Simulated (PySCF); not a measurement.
# C3H4GeO: core binding energies at several levels of theory

Aim: compute the core binding energies of C3H4GeO (`C#C[C](=O)[GeH3]`) at several levels, and see how far they spread and what each costs.

Programs: PySCF 2.14.0, with density-fitted response routines of our own. Each step states its level of theory. These are calculated values for one molecule in the gas phase, unless marked as measured. Atoms are numbered from 0 throughout.

## 1. Starting geometry

9 atoms, charge 0, multiplicity 1; geometry from: GFN2-xTB. The atoms were then displaced at random by about 0.01 Å, so the start is not that level's minimum.

Bonds of the start (Å): C0–C1 1.20, C1–C2 1.43, C2–O3 1.21, C2–Ge4 1.99, C0–H5 1.06, Ge4–H6 1.51, Ge4–H7 1.49, Ge4–H8 1.49.

## 2. Geometry optimisation at PBE0-D3(BJ)/def2-SVP

The job: settings as JSON, then the geometry in Å.

```
{"job": {"xc": "PBE0", "basis": "def2-SVP", "d3": "d3bj", "grid": 1, "shake": 0.01, "kind": "geom"}, "charge": 0, "multiplicity": 1}
C      2.157410     1.024960    -0.289150
C      1.373810     0.122110    -0.150590
C      0.372770    -0.886800     0.024500
O      0.644730    -2.067780     0.058190
Ge    -1.475430    -0.171090     0.240630
H      2.814640     1.845390    -0.424110
H     -1.545260     0.758200     1.426220
H     -1.859950     0.652120    -0.946090
H     -2.424910    -1.294250     0.453910
```

Run with:

```console
$ OMP_NUM_THREADS=1 python probes_run.py task.json out
```

The driver reads the jobs from task.json and runs them one after another.

Log:

```text
step   0  E = -2267.95667821  max force = 0.014978
step   1  E = -2267.95965620  max force = 0.005033
step   2  E = -2267.95988798  max force = 0.000853
step   3  E = -2267.95989743  max force = 0.000877
step   4  E = -2267.95990292  max force = 0.000515
step   5  E = -2267.95990445  max force = 0.000200
optimisation converged
```

It took 25 s on 1 thread of Arm Neoverse V2, shared host; peak memory 0.44 GiB.

Along the way:

| step | energy from step 0 (eV) | largest force component (eV/Å) |
| --- | --- | --- |
| 0 | 0.0000 | 0.7702 |
| 1 | -0.0810 | 0.2588 |
| 2 | -0.0873 | 0.0439 |
| 3 | -0.0876 | 0.0451 |
| 4 | -0.0877 | 0.0265 |
| 5 | -0.0878 | 0.0103 |

Close pairs (by a distance rule), those that changed most:

| bond | before (Å) | after (Å) | change (Å) |
| --- | --- | --- | --- |
| Ge4–H8 | 1.486 | 1.534 | +0.047 |
| Ge4–H7 | 1.495 | 1.539 | +0.044 |
| Ge4–H6 | 1.508 | 1.538 | +0.030 |
| C1–C2 | 1.432 | 1.452 | +0.020 |
| C0–H5 | 1.060 | 1.076 | +0.016 |
| C2–Ge4 | 1.994 | 2.009 | +0.015 |
| C0–C1 | 1.203 | 1.214 | +0.011 |
| C2–O3 | 1.212 | 1.208 | -0.004 |

The final coordinates are the input of the step that follows.

| at the end point | value |
| --- | --- |
| rotational constants (GHz, main isotopes) | 5.674, 1.959, 1.483 |
| dipole moment (D) | 2.70 |

## 3. X-ray photoelectron lines: SCAN, X2C

The job: settings as JSON, then the geometry in Å.

```
{"job": {"kind": "xps"}, "charge": 0, "multiplicity": 1}
C      2.220252     0.799642    -0.196237
C      1.427672    -0.111783    -0.073205
C      0.379973    -1.104504     0.086116
O      0.585786    -2.294661     0.048954
Ge    -1.467685    -0.369097     0.371275
H      2.942674     1.588695    -0.307770
H     -1.453184     0.561134     1.596595
H     -1.871296     0.441926    -0.872242
H     -2.413174    -1.557129     0.586471
```

Method: delta-SCF UKS SCAN, pcX-2 on the ionised atom, pcseg-1 elsewhere, spin-free X2C.

Log:

```text
ground state, core basis on atom 0 (C), 134 functions
  cycle   1  E = -2285.68116793  |g| = 7.19e-01
  cycle   2  E = -2284.88679335  |g| = 1.99e+00
  cycle   3  E = -2285.76977102  |g| = 2.73e-01
  cycle   4  E = -2285.78221925  |g| = 1.74e-01
  cycle   5  E = -2285.78735848  |g| = 1.15e-01
  cycle   6  E = -2285.79076859  |g| = 1.40e-02
  cycle   7  E = -2285.79081337  |g| = 3.62e-03
  cycle   8  E = -2285.79081636  |g| = 9.87e-04
  cycle   9  E = -2285.79081773  |g| = 3.03e-04
  E(ground) = -2285.93038760 Eh
hole in C 1s of atom 0
  cycle   1  E = -2274.50566475  |g| = 1.50e+00
  cycle   2  E = -2271.22591866  |g| = 2.58e+00
  cycle   3  E = -2274.59598561  |g| = 9.52e-01
  cycle   4  E = -2274.82058286  |g| = 7.91e-01
  cycle   5  E = -2275.04408371  |g| = 2.99e-01
  cycle   6  E = -2275.08561545  |g| = 8.04e-02
  cycle   7  E = -2275.08827893  |g| = 4.34e-02
  cycle   8  E = -2275.08919640  |g| = 1.79e-02
  cycle   9  E = -2275.08949391  |g| = 9.34e-03
  cycle  10  E = -2275.08969125  |g| = 5.78e-03
  cycle  11  E = -2275.08980145  |g| = 2.84e-03
  cycle  12  E = -2275.08981983  |g| = 1.06e-03
  cycle  13  E = -2275.08982265  |g| = 5.87e-04
  cycle  14  E = -2275.08982463  |g| = 3.96e-04
  E(ion) = -2275.22771701 Eh   <S^2> = 0.8614   hole on atom = 1.000   binding energy = 291.235 eV
ground state, core basis on atom 1 (C), 134 functions
  cycle   1  E = -2285.79164927  |g| = 6.42e-02
  cycle   2  E = -2285.78991663  |g| = 8.62e-02
  cycle   3  E = -2285.79106938  |g| = 5.49e-02
  cycle   4  E = -2285.79187885  |g| = 1.06e-02
  cycle   5  E = -2285.79190940  |g| = 2.09e-03
  cycle   6  E = -2285.79191017  |g| = 7.42e-04
  cycle   7  E = -2285.79190937  |g| = 1.16e-04
  E(ground) = -2285.93202698 Eh
hole in C 1s of atom 1
  cycle   1  E = -2274.51380381  |g| = 1.51e+00
  cycle   2  E = -2271.75000118  |g| = 2.45e+00
  cycle   3  E = -2274.73065054  |g| = 7.63e-01
  cycle   4  E = -2274.76557105  |g| = 8.35e-01
  cycle   5  E = -2275.07047710  |g| = 1.74e-01
  cycle   6  E = -2275.08517579  |g| = 5.77e-02
  cycle   7  E = -2275.08717836  |g| = 1.78e-02
  cycle   8  E = -2275.08760866  |g| = 1.08e-02
  cycle   9  E = -2275.08784927  |g| = 8.92e-03
  cycle  10  E = -2275.08798599  |g| = 9.20e-03
  cycle  11  E = -2275.08806956  |g| = 2.52e-03
  cycle  12  E = -2275.08807752  |g| = 8.95e-04
  cycle  13  E = -2275.08807849  |g| = 4.03e-04
  E(ion) = -2275.22597502 Eh   <S^2> = 0.8662   hole on atom = 1.000   binding energy = 291.327 eV
ground state, core basis on atom 2 (C), 134 functions
  cycle   1  E = -2285.79336099  |g| = 5.93e-02
  cycle   2  E = -2285.79267282  |g| = 5.41e-02
  cycle   3  E = -2285.79234274  |g| = 6.37e-02
  cycle   4  E = -2285.79346171  |g| = 7.25e-03
  cycle   5  E = -2285.79347474  |g| = 2.54e-03
  cycle   6  E = -2285.79347757  |g| = 7.79e-04
  cycle   7  E = -2285.79347635  |g| = 8.09e-05
  E(ground) = -2285.93238876 Eh
hole in C 1s of atom 2
  cycle   1  E = -2274.42704376  |g| = 1.51e+00
  cycle   2  E = -2271.84872324  |g| = 2.46e+00
  cycle   3  E = -2274.39187787  |g| = 1.01e+00
  cycle   4  E = -2274.59159604  |g| = 8.59e-01
  cycle   5  E = -2274.93893257  |g| = 3.27e-01
  cycle   6  E = -2274.98637939  |g| = 1.68e-01
  cycle   7  E = -2274.99778561  |g| = 7.88e-02
  cycle   8  E = -2275.00127133  |g| = 1.96e-02
  cycle   9  E = -2275.00157900  |g| = 6.92e-03
  cycle  10  E = -2275.00167520  |g| = 5.20e-03
  cycle  11  E = -2275.00177565  |g| = 4.67e-03
  cycle  12  E = -2275.00189988  |g| = 4.54e-03
  cycle  13  E = -2275.00204066  |g| = 3.72e-03
  cycle  14  E = -2275.00211135  |g| = 2.19e-03
  cycle  15  E = -2275.00211470  |g| = 9.26e-04
  cycle  16  E = -2275.00211763  |g| = 1.19e-03
  cycle  17  E = -2275.00211702  |g| = 2.78e-04
  E(ion) = -2275.13966834 Eh   <S^2> = 0.8661   hole on atom = 1.000   binding energy = 293.685 eV
ground state, core basis on atom 3 (O), 134 functions
  cycle   1  E = -2285.81543357  |g| = 9.62e-02
  cycle   2  E = -2285.81369589  |g| = 9.78e-02
  cycle   3  E = -2285.81389891  |g| = 9.32e-02
  cycle   4  E = -2285.81564777  |g| = 1.15e-02
  cycle   5  E = -2285.81567874  |g| = 3.65e-03
  cycle   6  E = -2285.81568127  |g| = 7.30e-04
  cycle   7  E = -2285.81568155  |g| = 9.04e-05
  E(ground) = -2285.95263596 Eh
hole in O 1s of atom 3
  cycle   1  E = -2265.19296108  |g| = 2.22e+00
  cycle   2  E = -2263.93922684  |g| = 2.50e+00
  cycle   3  E = -2265.49441470  |g| = 9.55e-01
  cycle   4  E = -2265.65189555  |g| = 7.83e-01
  cycle   5  E = -2266.01951270  |g| = 2.17e-01
  cycle   6  E = -2266.04080751  |g| = 1.03e-01
  cycle   7  E = -2266.04668175  |g| = 1.95e-02
  cycle   8  E = -2266.04687114  |g| = 6.26e-03
  cycle   9  E = -2266.04689746  |g| = 2.50e-03
  cycle  10  E = -2266.04690378  |g| = 1.32e-03
  cycle  11  E = -2266.04690591  |g| = 8.28e-04
  cycle  12  E = -2266.04691111  |g| = 5.51e-04
  cycle  13  E = -2266.04691182  |g| = 2.31e-04
  E(ion) = -2266.18512289 Eh   <S^2> = 0.7718   hole on atom = 1.000   binding energy = 537.901 eV
```

Wall time 21 s (1 thread of Arm Neoverse V2, shared host); peak memory 0.44 GiB.

Binding energies by hole, beside the orbital energy of the ground state; the difference holds orbital relaxation and, for a density functional, its self-interaction error:

| hole | stands for | environment | ΔSCF (eV) | −ε (eV) | ⟨S²⟩ |
| --- | --- | --- | --- | --- | --- |
| C1s on C0 | C0 | terminal alkyne carbon | 291.23 (doubtful) | 274.7 | 0.861 |
| C1s on C1 | C1 | alkyne carbon | 291.33 (doubtful) | 274.5 | 0.866 |
| C1s on C2 | C2 | carbonyl carbon | 293.68 (doubtful) | 276.9 | 0.866 |
| O1s on O3 | O3 | carbonyl oxygen | 537.90 | 517.2 | 0.772 |

Doubtful: the ion did not converge, its hole moved, or its ⟨S²⟩ is well above 0.75.

## 4. Core holes by ΔSCF: B3LYP, X2C

Settings changed since step 3:

```diff
@@ -1,2 +1,2 @@
-{"job": {"kind": "xps"}, "charge": 0, "multiplicity": 1}
+{"job": {"kind": "xps", "xc": "B3LYP"}, "charge": 0, "multiplicity": 1}
 C      2.220252     0.799642    -0.196237
```

Method: delta-SCF UKS B3LYP, pcX-2 on the ionised atom, pcseg-1 elsewhere, spin-free X2C.

Log:

```text
ground state, core basis on atom 0 (C), 134 functions
  cycle   1  E = -2285.84518721  |g| = 7.79e-01
  cycle   2  E = -2285.19840416  |g| = 1.91e+00
  cycle   3  E = -2285.96485239  |g| = 1.66e-01
  cycle   4  E = -2285.96954025  |g| = 1.07e-01
  cycle   5  E = -2285.97183819  |g| = 5.42e-02
  cycle   6  E = -2285.97256210  |g| = 1.04e-02
  cycle   7  E = -2285.97258680  |g| = 2.59e-03
  cycle   8  E = -2285.97258850  |g| = 7.32e-04
  cycle   9  E = -2285.97258722  |g| = 1.44e-04
  E(ground) = -2285.97602926 Eh
hole in C 1s of atom 0
  cycle   1  E = -2274.69081505  |g| = 1.51e+00
  cycle   2  E = -2272.29923150  |g| = 2.40e+00
  cycle   3  E = -2274.89266275  |g| = 8.60e-01
  cycle   4  E = -2275.13187636  |g| = 5.72e-01
  cycle   5  E = -2275.23605757  |g| = 2.45e-01
  cycle   6  E = -2275.26230768  |g| = 4.38e-02
  cycle   7  E = -2275.26346003  |g| = 1.41e-02
  cycle   8  E = -2275.26357077  |g| = 1.04e-02
  cycle   9  E = -2275.26363651  |g| = 3.29e-03
  cycle  10  E = -2275.26366329  |g| = 2.05e-03
  cycle  11  E = -2275.26367780  |g| = 6.11e-04
  cycle  12  E = -2275.26367943  |g| = 2.06e-04
  E(ion) = -2275.26712857 Eh   <S^2> = 0.7874   hole on atom = 1.000   binding energy = 291.404 eV
ground state, core basis on atom 1 (C), 134 functions
  cycle   1  E = -2285.97361872  |g| = 4.61e-02
  cycle   2  E = -2285.97308771  |g| = 5.11e-02
  cycle   3  E = -2285.97345877  |g| = 3.31e-02
  cycle   4  E = -2285.97373207  |g| = 4.02e-03
  cycle   5  E = -2285.97373755  |g| = 9.07e-04
  cycle   6  E = -2285.97373483  |g| = 2.18e-04
  E(ground) = -2285.97724764 Eh
hole in C 1s of atom 1
  cycle   1  E = -2274.69965743  |g| = 1.52e+00
  cycle   2  E = -2273.54820523  |g| = 2.14e+00
  cycle   3  E = -2274.99220710  |g| = 8.03e-01
  cycle   4  E = -2275.21097067  |g| = 3.49e-01
  cycle   5  E = -2275.25400395  |g| = 1.31e-01
  cycle   6  E = -2275.26037633  |g| = 4.66e-02
  cycle   7  E = -2275.26151037  |g| = 9.33e-03
  cycle   8  E = -2275.26160687  |g| = 4.08e-03
  cycle   9  E = -2275.26166205  |g| = 2.48e-03
  cycle  10  E = -2275.26168717  |g| = 9.22e-04
  cycle  11  E = -2275.26168995  |g| = 3.26e-04
  E(ion) = -2275.26521141 Eh   <S^2> = 0.7868   hole on atom = 1.000   binding energy = 291.489 eV
ground state, core basis on atom 2 (C), 134 functions
  cycle   1  E = -2285.97437889  |g| = 4.81e-02
  cycle   2  E = -2285.97408248  |g| = 4.76e-02
  cycle   3  E = -2285.97436594  |g| = 2.94e-02
  cycle   4  E = -2285.97451490  |g| = 8.92e-03
  cycle   5  E = -2285.97453337  |g| = 3.66e-04
  E(ground) = -2285.97806337 Eh
hole in C 1s of atom 2
  cycle   1  E = -2274.61321056  |g| = 1.51e+00
  cycle   2  E = -2272.50042578  |g| = 2.36e+00
  cycle   3  E = -2274.79396287  |g| = 8.19e-01
  cycle   4  E = -2274.90758900  |g| = 7.37e-01
  cycle   5  E = -2275.16198526  |g| = 1.78e-01
  cycle   6  E = -2275.17321762  |g| = 1.04e-01
  cycle   7  E = -2275.17806742  |g| = 3.51e-02
  cycle   8  E = -2275.17869175  |g| = 8.66e-03
  cycle   9  E = -2275.17876232  |g| = 3.07e-03
  cycle  10  E = -2275.17879423  |g| = 1.94e-03
  cycle  11  E = -2275.17881834  |g| = 1.11e-03
  cycle  12  E = -2275.17883189  |g| = 5.57e-04
  cycle  13  E = -2275.17883535  |g| = 2.44e-04
  E(ion) = -2275.18236506 Eh   <S^2> = 0.7789   hole on atom = 1.000   binding energy = 293.766 eV
ground state, core basis on atom 3 (O), 134 functions
  cycle   1  E = -2285.99654916  |g| = 7.54e-02
  cycle   2  E = -2285.99503241  |g| = 1.00e-01
  cycle   3  E = -2285.99656993  |g| = 4.10e-02
  cycle   4  E = -2285.99687432  |g| = 2.36e-03
  cycle   5  E = -2285.99687516  |g| = 4.19e-04
  E(ground) = -2286.00029692 Eh
hole in O 1s of atom 3
  cycle   1  E = -2265.38693652  |g| = 2.23e+00
  cycle   2  E = -2264.43100285  |g| = 2.42e+00
  cycle   3  E = -2265.91577665  |g| = 7.45e-01
  cycle   4  E = -2265.94683979  |g| = 6.87e-01
  cycle   5  E = -2266.22559390  |g| = 1.27e-01
  cycle   6  E = -2266.23199772  |g| = 6.38e-02
  cycle   7  E = -2266.23409220  |g| = 1.01e-02
  cycle   8  E = -2266.23413727  |g| = 2.81e-03
  cycle   9  E = -2266.23414222  |g| = 7.23e-04
  cycle  10  E = -2266.23414295  |g| = 3.33e-04
  E(ion) = -2266.23766934 Eh   <S^2> = 0.7602   hole on atom = 1.000   binding energy = 537.768 eV
```

Wall time 27 s (1 thread of Arm Neoverse V2, shared host); peak memory 0.53 GiB.

The holes in one table. −ε is the ground-state orbital energy:

| hole | stands for | environment | ΔSCF (eV) | −ε (eV) | ⟨S²⟩ |
| --- | --- | --- | --- | --- | --- |
| C1s on C0 | C0 | terminal alkyne carbon | 291.40 | 278.1 | 0.787 |
| C1s on C1 | C1 | alkyne carbon | 291.49 | 277.9 | 0.787 |
| C1s on C2 | C2 | carbonyl carbon | 293.77 | 280.3 | 0.779 |
| O1s on O3 | O3 | carbonyl oxygen | 537.77 | 521.4 | 0.760 |

## 5. X-ray photoelectron lines: PBE0, X2C

Settings changed since step 4:

```diff
@@ -1,2 +1,2 @@
-{"job": {"kind": "xps", "xc": "B3LYP"}, "charge": 0, "multiplicity": 1}
+{"job": {"kind": "xps", "xc": "PBE0"}, "charge": 0, "multiplicity": 1}
 C      2.220252     0.799642    -0.196237
```

Level: delta-SCF UKS PBE0, pcX-2 on the ionised atom, pcseg-1 elsewhere, spin-free X2C.

Log:

```text
ground state, core basis on atom 0 (C), 134 functions
  cycle   1  E = -2285.30778103  |g| = 7.36e-01
  cycle   2  E = -2284.84295794  |g| = 1.67e+00
  cycle   3  E = -2285.41851692  |g| = 1.31e-01
  cycle   4  E = -2285.42188447  |g| = 7.20e-02
  cycle   5  E = -2285.42303079  |g| = 2.94e-02
  cycle   6  E = -2285.42323628  |g| = 9.20e-03
  cycle   7  E = -2285.42325594  |g| = 2.01e-03
  cycle   8  E = -2285.42325597  |g| = 5.72e-04
  cycle   9  E = -2285.42325709  |g| = 9.55e-05
  E(ground) = -2285.42602753 Eh
hole in C 1s of atom 0
  cycle   1  E = -2274.16122586  |g| = 1.51e+00
  cycle   2  E = -2272.11304768  |g| = 2.24e+00
  cycle   3  E = -2274.36498161  |g| = 8.56e-01
  cycle   4  E = -2274.65130550  |g| = 4.53e-01
  cycle   5  E = -2274.71025859  |g| = 2.33e-01
  cycle   6  E = -2274.73330048  |g| = 4.28e-02
  cycle   7  E = -2274.73438090  |g| = 1.77e-02
  cycle   8  E = -2274.73457903  |g| = 9.98e-03
  cycle   9  E = -2274.73467443  |g| = 4.09e-03
  cycle  10  E = -2274.73473965  |g| = 2.60e-03
  cycle  11  E = -2274.73476934  |g| = 7.74e-04
  cycle  12  E = -2274.73477191  |g| = 3.11e-04
  E(ion) = -2274.73754761 Eh   <S^2> = 0.8078   hole on atom = 1.000   binding energy = 290.848 eV
ground state, core basis on atom 1 (C), 134 functions
  cycle   1  E = -2285.42494356  |g| = 6.26e-02
  cycle   2  E = -2285.42433291  |g| = 5.51e-02
  cycle   3  E = -2285.42454990  |g| = 4.64e-02
  cycle   4  E = -2285.42509728  |g| = 1.67e-03
  cycle   5  E = -2285.42509566  |g| = 2.75e-04
  E(ground) = -2285.42792480 Eh
hole in C 1s of atom 1
  cycle   1  E = -2274.17060302  |g| = 1.52e+00
  cycle   2  E = -2273.22327673  |g| = 2.00e+00
  cycle   3  E = -2274.49511155  |g| = 7.54e-01
  cycle   4  E = -2274.69469767  |g| = 3.00e-01
  cycle   5  E = -2274.72749442  |g| = 1.08e-01
  cycle   6  E = -2274.73187742  |g| = 3.81e-02
  cycle   7  E = -2274.73269178  |g| = 9.15e-03
  cycle   8  E = -2274.73283246  |g| = 5.28e-03
  cycle   9  E = -2274.73296000  |g| = 3.00e-03
  cycle  10  E = -2274.73300592  |g| = 9.86e-04
  cycle  11  E = -2274.73300788  |g| = 4.03e-04
  E(ion) = -2274.73584220 Eh   <S^2> = 0.8082   hole on atom = 1.000   binding energy = 290.946 eV
ground state, core basis on atom 2 (C), 134 functions
  cycle   1  E = -2285.42626897  |g| = 6.33e-02
  cycle   2  E = -2285.42609090  |g| = 4.12e-02
  cycle   3  E = -2285.42617639  |g| = 3.66e-02
  cycle   4  E = -2285.42641419  |g| = 9.41e-03
  cycle   5  E = -2285.42643379  |g| = 2.18e-04
  E(ground) = -2285.42926540 Eh
hole in C 1s of atom 2
  cycle   1  E = -2274.08411456  |g| = 1.51e+00
  cycle   2  E = -2272.37247577  |g| = 2.20e+00
  cycle   3  E = -2274.34486627  |g| = 7.28e-01
  cycle   4  E = -2274.43768914  |g| = 6.51e-01
  cycle   5  E = -2274.63945898  |g| = 1.38e-01
  cycle   6  E = -2274.64476741  |g| = 8.94e-02
  cycle   7  E = -2274.64853640  |g| = 1.90e-02
  cycle   8  E = -2274.64877428  |g| = 7.02e-03
  cycle   9  E = -2274.64886735  |g| = 4.16e-03
  cycle  10  E = -2274.64896361  |g| = 2.71e-03
  cycle  11  E = -2274.64903502  |g| = 1.56e-03
  cycle  12  E = -2274.64906537  |g| = 8.99e-04
  cycle  13  E = -2274.64907642  |g| = 3.72e-04
  E(ion) = -2274.65190524 Eh   <S^2> = 0.8050   hole on atom = 1.000   binding energy = 293.267 eV
ground state, core basis on atom 3 (O), 134 functions
  cycle   1  E = -2285.44773850  |g| = 9.64e-02
  cycle   2  E = -2285.44650421  |g| = 9.21e-02
  cycle   3  E = -2285.44737159  |g| = 6.22e-02
  cycle   4  E = -2285.44807435  |g| = 3.31e-03
  cycle   5  E = -2285.44807929  |g| = 1.22e-03
  cycle   6  E = -2285.44807885  |g| = 4.52e-04
  E(ground) = -2285.45081408 Eh
hole in O 1s of atom 3
  cycle   1  E = -2264.85355044  |g| = 2.23e+00
  cycle   2  E = -2264.10601507  |g| = 2.29e+00
  cycle   3  E = -2265.44478360  |g| = 6.76e-01
  cycle   4  E = -2265.47863661  |g| = 6.12e-01
  cycle   5  E = -2265.69715570  |g| = 1.09e-01
  cycle   6  E = -2265.70195999  |g| = 4.86e-02
  cycle   7  E = -2265.70317157  |g| = 8.36e-03
  cycle   8  E = -2265.70320510  |g| = 2.29e-03
  cycle   9  E = -2265.70321025  |g| = 7.53e-04
  cycle  10  E = -2265.70321141  |g| = 4.24e-04
  E(ion) = -2265.70604559 Eh   <S^2> = 0.7623   hole on atom = 1.000   binding energy = 537.283 eV
```

Run time: 27 s. Hardware: 1 thread of Arm Neoverse V2, shared host; peak memory 0.52 GiB.

The holes in one table. −ε is the ground-state orbital energy:

| hole | stands for | environment | ΔSCF (eV) | −ε (eV) | ⟨S²⟩ |
| --- | --- | --- | --- | --- | --- |
| C1s on C0 | C0 | terminal alkyne carbon | 290.85 | 279.5 | 0.808 |
| C1s on C1 | C1 | alkyne carbon | 290.95 | 279.3 | 0.808 |
| C1s on C2 | C2 | carbonyl carbon | 293.27 | 281.7 | 0.805 |
| O1s on O3 | O3 | carbonyl oxygen | 537.28 | 523.6 | 0.762 |

(Continued in part 2 of 3.)
